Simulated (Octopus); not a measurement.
# SnH2F2 (SMILES [F][SnH2][F]) at PBE (scalar, in the pseudopotentials, pseudodojo_pbe potentials, pseudopotentials pseudodojo_pbe, grid spacing 0.15 angstrom), part 2 of 2

Octopus 16.4.

## Step 3: The distorted shape

geometry.xyz

```xyz
5

F     -0.271890    -0.412577     1.787234
Sn     0.200510    -0.129477    -0.040366
F     -1.567638     1.409609    -0.854434
H     -0.015790    -1.603377    -0.843266
H      1.654810     0.735823    -0.049166
```

The run is started by

```console
OMP_NUM_THREADS=1 octopus > gs.log
```

What it wrote:

```text
Version                : 16.4
************************** Calculation Mode **************************
Input: [CalculationMode = gs]
Input: [SpinComponents = unpolarized]
******************************* Space ********************************
Octopus will run in 3 dimension(s).
Octopus will treat the system as periodic in 0 dimension(s).
Input: [AllElectronType = no]
Input: [PseudopotentialSet = pseudodojo_pbe]
Reading Coordinates from geometry.xyz
****************************** Species *******************************
  Species 'F'
    type             : pseudopotential
    file format      : UPF2
    valence charge   : 7.0
    atomic number    :   9
    form on file     : kleinman-bylander
    lmax             : 2
    llocal           : -1
    projectors per l : 2
    total projectors : 6
    application form : kleinman-bylander
    orbitals         :  4
    bound orbitals   :  4
  Species 'Sn'
    type             : pseudopotential
    file format      : UPF2
    valence charge   : 14.0
    atomic number    :  50
    form on file     : kleinman-bylander
    lmax             : 2
    llocal           : -1
    projectors per l : 2
    total projectors : 6
    application form : kleinman-bylander
    orbitals         :  9
    bound orbitals   :  9
  Species 'H'
    type             : pseudopotential
    file format      : UPF2
    valence charge   : 1.0
    atomic number    :   1
    form on file     : kleinman-bylander
    lmax             : 1
    llocal           : -1
    projectors per l : 2
    total projectors : 4
    application form : kleinman-bylander
    orbitals         :  1
    bound orbitals   :  1
***************************** Symmetries *****************************
Symmetry elements : (sigma)
Symmetry group    : Cs
Input: [CurvMethod = curv_affine]
Input: [DerivativesStencil = stencil_star]
Input: [SmearingFunction = semiconducting]
Input: [SymmetrizeDensity = no]
******************************* States *******************************
Total electronic charge  =       30.000
Number of states         =       15
States block-size        =        4
************************** Parallelization ***************************
Info: Octopus will run in *serial*
******************************** Grid ********************************
Simulation Box:
  Type = minimum
  Radius  [A] =   5.000
Main mesh:
  Spacing [A] = ( 0.150, 0.150, 0.150)    volume/point [A^3] =      0.00337
  # inner mesh =     311109
  # total mesh =     395787
  Grid Cutoff [eV] =  1671.245006    Grid Cutoff [Ry] =   122.834253
Input: [StatesPack = yes]
Input: [StatesOrthogonalization = cholesky_serial]
**************************** Theory Level ****************************
Input: [TheoryLevel = kohn_sham]
Exchange-correlation:
  Exchange
    Perdew, Burke & Ernzerhof (GGA)
  Correlation
    Perdew, Burke & Ernzerhof (GGA)
****************************** Hartree *******************************
Input: [DressedOrbitals = no]
The chosen Poisson solver is 'interpolating scaling functions'
Input: [FilterPotentials = filter_TS]
Info: Pseudopotential for F
  Radii for localized parts:
    local part     =  1.2 A
    non-local part =  1.2 A
    orbitals       =  3.5 A
Info: Pseudopotential for Sn
  Radii for localized parts:
    local part     =  1.4 A
    non-local part =  1.5 A
    orbitals       =  6.2 A
Info: Pseudopotential for H
  Radii for localized parts:
    local part     =  1.0 A
    non-local part =  0.8 A
    orbitals       =  4.6 A
Input: [RelativisticCorrection = non_relativistic]
Input: [DFTULevel = dft_u_none]
Input: [MagneticConstrain = 0]
****************** Approximate memory requirements *******************
Mesh
  global  :       3.0 MiB
  local   :      12.1 MiB
  total   :      15.1 MiB
States
  real    :      45.3 MiB (par_kpoints + par_states + par_domains)
  complex :      90.6 MiB (par_kpoints + par_states + par_domains)
Info: Generating external potential
      done.
Input: [InteractionTiming = timing_exact]
Info: Octopus initialization completed.
Info: Starting calculation mode.
Info: Allocating ground state wave-functions
      Block       1 contains       4 states:       1 -       4
      Block       2 contains       4 states:       5 -       8
      Block       3 contains       4 states:       9 -      12
      Block       4 contains       3 states:      13 -      15
Info: Ground-state allocation done.
**************************** Eigensolver *****************************
Input: [Eigensolver = cg]
Input: [Preconditioner = pre_filter]
Input: [PreconditionerFilterFactor = 0.5000]
Input: [SubspaceDiagonalization = standard]
Input: [MixField = potential] (what to mix during SCF cycles)
Input: [MixingScheme = broyden]
Info: Mixing uses    4 steps and restarts after   20 steps.
Input: [LCAOStart = lcao_states]
Input: [LCAOScaleFactor = 1.000]
Input: [LCAOMaximumOrbitalRadius = 10.58 A]
Info: Double-precision storage for     4 extra orbitals will be allocated.
Info: Unnormalized total charge =     29.999056
Info: Renormalized total charge =     30.000000
Info: Setting up Hamiltonian.
Info: Performing initial LCAO calculation with     19 orbitals.
Info: Getting Hamiltonian matrix elements.
Eigenvalues [eV]
 #st  Spin   Eigenvalue      Occupation
   1   --   -32.015952       2.000000
   2   --   -30.330329       2.000000
   3   --   -26.560261       2.000000
   4   --   -26.500893       2.000000
   5   --   -26.371644       2.000000
   6   --   -26.286951       2.000000
   7   --   -26.169191       2.000000
   8   --   -14.518749       2.000000
   9   --   -12.672650       2.000000
  10   --   -12.652746       2.000000
  11   --   -12.215148       2.000000
  12   --   -11.522020       2.000000
  13   --   -11.520598       2.000000
  14   --   -11.287204       2.000000
  15   --    -9.568554       2.000000
Info: Ground-state restart information will be written to 'restart/gs'.
Info: SCF using real wavefunctions.
Info: Starting SCF iteration.
*********************** SCF CYCLE ITER #    1 ************************
 etot  = -3.60717277E+03 abs_ev   =  2.73E+00 rel_ev   =  4.68E-03
 ediff =        1.33E+02 abs_dens =  3.58E+00 rel_dens =  1.19E-01
Converged eigenvectors: 0
#  State  Eigenvalue [eV]  Occupation    Error
      1      -32.055809    2.000000   ( 1.8E-02)
      2      -30.335964    2.000000   ( 7.1E-03)
      3      -26.586057    2.000000   ( 1.6E-02)
      4      -26.526824    2.000000   ( 1.7E-02)
      5      -26.378854    2.000000   ( 9.9E-03)
      6      -26.294025    2.000000   ( 9.7E-03)
      7      -26.177879    2.000000   ( 1.0E-02)
      8      -14.760297    2.000000   ( 4.8E-02)
      9      -12.757556    2.000000   ( 2.4E-02)
     10      -12.722020    2.000000   ( 2.2E-02)
     11      -12.369455    2.000000   ( 3.5E-02)
     12      -11.574942    2.000000   ( 2.3E-02)
     13      -11.537108    2.000000   ( 1.6E-02)
     14      -11.469191    2.000000   ( 3.2E-02)
     15      -10.010876    2.000000   ( 4.7E-02)
                                                                     ^
*********************** SCF CYCLE ITER #    2 ************************
 etot  = -3.53548104E+03 abs_ev   =  2.70E+01 rel_ev   =  4.85E-02
 ediff =        2.63E+00 abs_dens =  1.57E+00 rel_dens =  5.23E-02
Converged eigenvectors: 0
#  State  Eigenvalue [eV]  Occupation    Error
      1      -30.222842    2.000000   ( 4.0E-02)
      2      -28.102866    2.000000   ( 5.1E-03)
      3      -28.038890    2.000000   ( 2.0E-02)
      4      -27.925485    2.000000   ( 4.0E-03)
      5      -27.886169    2.000000   ( 5.9E-03)
      6      -27.340447    2.000000   ( 1.2E-02)
      7      -26.467661    2.000000   ( 4.2E-02)
      8      -14.483371    2.000000   ( 5.1E-02)
      9      -11.197242    2.000000   ( 7.1E-02)
     10      -11.139861    2.000000   ( 4.6E-02)
     11      -10.626142    2.000000   ( 3.7E-02)
     12       -9.934527    2.000000   ( 3.2E-02)
     13       -8.742402    2.000000   ( 4.5E-02)
     14       -7.993185    2.000000   ( 8.6E-03)
     15       -7.972562    2.000000   ( 7.9E-02)
                                                                     ^
[eigenvalue tables of the cycles between left out]
*********************** SCF CYCLE ITER #    3 ************************
 etot  = -3.52029697E+03 abs_ev   =  6.72E+00 rel_ev   =  1.22E-02
 ediff =        5.58E-01 abs_dens =  4.86E-01 rel_dens =  1.62E-02
*********************** SCF CYCLE ITER #    4 ************************
 etot  = -3.52968648E+03 abs_ev   =  7.23E-01 rel_ev   =  1.32E-03
 ediff =        3.45E-01 abs_dens =  3.25E-01 rel_dens =  1.08E-02
*********************** SCF CYCLE ITER #    5 ************************
 etot  = -3.52512898E+03 abs_ev   =  4.81E+00 rel_ev   =  8.85E-03
 ediff =        1.67E-01 abs_dens =  7.01E-02 rel_dens =  2.34E-03
*********************** SCF CYCLE ITER #    6 ************************
 etot  = -3.51658622E+03 abs_ev   =  2.93E+00 rel_ev   =  5.42E-03
 ediff =        3.14E-01 abs_dens =  1.54E-01 rel_dens =  5.13E-03
*********************** SCF CYCLE ITER #    7 ************************
 etot  = -3.51596919E+03 abs_ev   =  1.95E-01 rel_ev   =  3.60E-04
 ediff =        2.27E-02 abs_dens =  3.91E-02 rel_dens =  1.30E-03
*********************** SCF CYCLE ITER #    8 ************************
 etot  = -3.51689633E+03 abs_ev   =  3.21E-01 rel_ev   =  5.93E-04
 ediff =        3.41E-02 abs_dens =  1.97E-02 rel_dens =  6.56E-04
*********************** SCF CYCLE ITER #    9 ************************
 etot  = -3.51819021E+03 abs_ev   =  4.69E-01 rel_ev   =  8.66E-04
 ediff =        4.75E-02 abs_dens =  3.17E-02 rel_dens =  1.06E-03
*********************** SCF CYCLE ITER #   10 ************************
 etot  = -3.51832993E+03 abs_ev   =  3.27E-02 rel_ev   =  6.03E-05
 ediff =        5.13E-03 abs_dens =  1.32E-02 rel_dens =  4.40E-04
*********************** SCF CYCLE ITER #   11 ************************
 etot  = -3.51764560E+03 abs_ev   =  2.57E-01 rel_ev   =  4.75E-04
 ediff =        2.51E-02 abs_dens =  1.56E-02 rel_dens =  5.19E-04
*********************** SCF CYCLE ITER #   12 ************************
 etot  = -3.51750804E+03 abs_ev   =  2.49E-02 rel_ev   =  4.59E-05
 ediff =        5.06E-03 abs_dens =  6.80E-03 rel_dens =  2.27E-04
*********************** SCF CYCLE ITER #   13 ************************
 etot  = -3.51768518E+03 abs_ev   =  6.79E-02 rel_ev   =  1.25E-04
 ediff =        6.51E-03 abs_dens =  3.90E-03 rel_dens =  1.30E-04
*********************** SCF CYCLE ITER #   14 ************************
 etot  = -3.51775596E+03 abs_ev   =  1.06E-02 rel_ev   =  1.95E-05
 ediff =        2.60E-03 abs_dens =  2.06E-03 rel_dens =  6.87E-05
*********************** SCF CYCLE ITER #   15 ************************
 etot  = -3.51773965E+03 abs_ev   =  8.93E-03 rel_ev   =  1.65E-05
 ediff =        5.99E-04 abs_dens =  4.14E-04 rel_dens =  1.38E-05
*********************** SCF CYCLE ITER #   16 ************************
 etot  = -3.51773868E+03 abs_ev   =  9.19E-04 rel_ev   =  1.70E-06
 ediff =        3.60E-05 abs_dens =  5.57E-05 rel_dens =  1.86E-06
*********************** SCF CYCLE ITER #   17 ************************
 etot  = -3.51774337E+03 abs_ev   =  1.18E-03 rel_ev   =  2.17E-06
 ediff =        1.73E-04 abs_dens =  1.53E-04 rel_dens =  5.09E-06
*********************** SCF CYCLE ITER #   18 ************************
 etot  = -3.51774625E+03 abs_ev   =  3.74E-04 rel_ev   =  6.90E-07
 ediff =        1.06E-04 abs_dens =  9.92E-05 rel_dens =  3.31E-06
*********************** SCF CYCLE ITER #   19 ************************
 etot  = -3.51774376E+03 abs_ev   =  8.82E-04 rel_ev   =  1.63E-06
 ediff =        9.16E-05 abs_dens =  6.80E-05 rel_dens =  2.27E-06
*********************** SCF CYCLE ITER #   20 ************************
 etot  = -3.51774155E+03 abs_ev   =  4.56E-04 rel_ev   =  8.43E-07
 ediff =        8.13E-05 abs_dens =  6.55E-05 rel_dens =  2.18E-06
*********************** SCF CYCLE ITER #   21 ************************
 etot  = -3.51774364E+03 abs_ev   =  7.36E-04 rel_ev   =  1.36E-06
 ediff =        7.67E-05 abs_dens =  5.44E-05 rel_dens =  1.81E-06
*********************** SCF CYCLE ITER #   22 ************************
 etot  = -3.51774379E+03 abs_ev   =  2.94E-05 rel_ev   =  5.42E-08
 ediff =        5.51E-06 abs_dens =  6.21E-06 rel_dens =  2.07E-07
Converged eigenvectors: 1
#  State  Eigenvalue [eV]  Occupation    Error
      1      -29.687349    2.000000   ( 7.7E-08)
      2      -27.901641    2.000000   ( 3.3E-07)
      3      -27.865812    2.000000   ( 1.7E-07)
      4      -27.807659    2.000000   ( 2.4E-07)
      5      -27.780150    2.000000   ( 1.2E-07)
      6      -27.034717    2.000000   ( 2.3E-07)
      7      -25.856395    2.000000   ( 1.0E-06)
      8      -14.044970    2.000000   ( 2.1E-07)
      9      -10.617335    2.000000   ( 1.3E-07)
     10      -10.460347    2.000000   ( 8.1E-08)
     11       -9.926307    2.000000   ( 2.9E-07)
     12       -9.199336    2.000000   ( 1.0E-07)
     13       -8.287923    2.000000   ( 2.1E-07)
     14       -7.218314    2.000000   ( 7.9E-07)
     15       -7.186536    2.000000   ( 6.3E-07)
                                                                     ^
*********************** SCF CYCLE ITER #   23 ************************
 etot  = -3.51774428E+03 abs_ev   =  1.30E-04 rel_ev   =  2.41E-07
 ediff =        1.82E-05 abs_dens =  1.38E-05 rel_dens =  4.60E-07
Converged eigenvectors: 1
#  State  Eigenvalue [eV]  Occupation    Error
      1      -29.687341    2.000000   ( 8.7E-08)
      2      -27.901633    2.000000   ( 2.1E-07)
      3      -27.865805    2.000000   ( 2.6E-07)
      4      -27.807651    2.000000   ( 1.7E-07)
      5      -27.780142    2.000000   ( 9.7E-08)
      6      -27.034709    2.000000   ( 4.7E-07)
      7      -25.856436    2.000000   ( 9.5E-07)
      8      -14.044964    2.000000   ( 1.5E-07)
      9      -10.617327    2.000000   ( 1.1E-07)
     10      -10.460340    2.000000   ( 9.7E-08)
     11       -9.926300    2.000000   ( 6.5E-07)
     12       -9.199329    2.000000   ( 1.6E-07)
     13       -8.287953    2.000000   ( 8.1E-07)
     14       -7.218352    2.000000   ( 7.9E-07)
     15       -7.186573    2.000000   ( 6.6E-07)
                                                                     ^
Info: SCF converged in   23 iterations
** Warning:
**   Some of the states are not fully converged!
Info: Number of matrix-vector products:       6049
Octopus emitted 1 warning.
```

It took 3.6 min on 1 thread of Arm Neoverse N1, shared host; peak memory 0.29 GiB.

## Step 4: Summary of results

This closing draws on all 2 parts.

At PBE (scalar, in the pseudopotentials, pseudodojo_pbe potentials, pseudopotentials pseudodojo_pbe, grid spacing 0.15 angstrom):

| quantity | value |
| --- | --- |
| first shape: total energy | -129.32444 Eh |
| first shape: dipole moment | 3.28 D |
| first shape: HOMO energy | -8.37 eV |
| distorted shape: total energy | -129.27469 Eh |
| distorted shape: dipole moment | 5.27 D |
| distorted shape: HOMO energy | -7.19 eV |
| distorted shape: largest force on an atom | 3.176 eV/Å |
| energy change with the Sn2–F3 bond stretched from 1.909 to 2.481 Å | 1.354 eV |

With the Sn2–F3 bond stretched from 1.909 to 2.481 Å the energy rises by 1.35 eV (131 kJ/mol). The first shape isn't relaxed at this level, so the change isn't measured from a minimum.
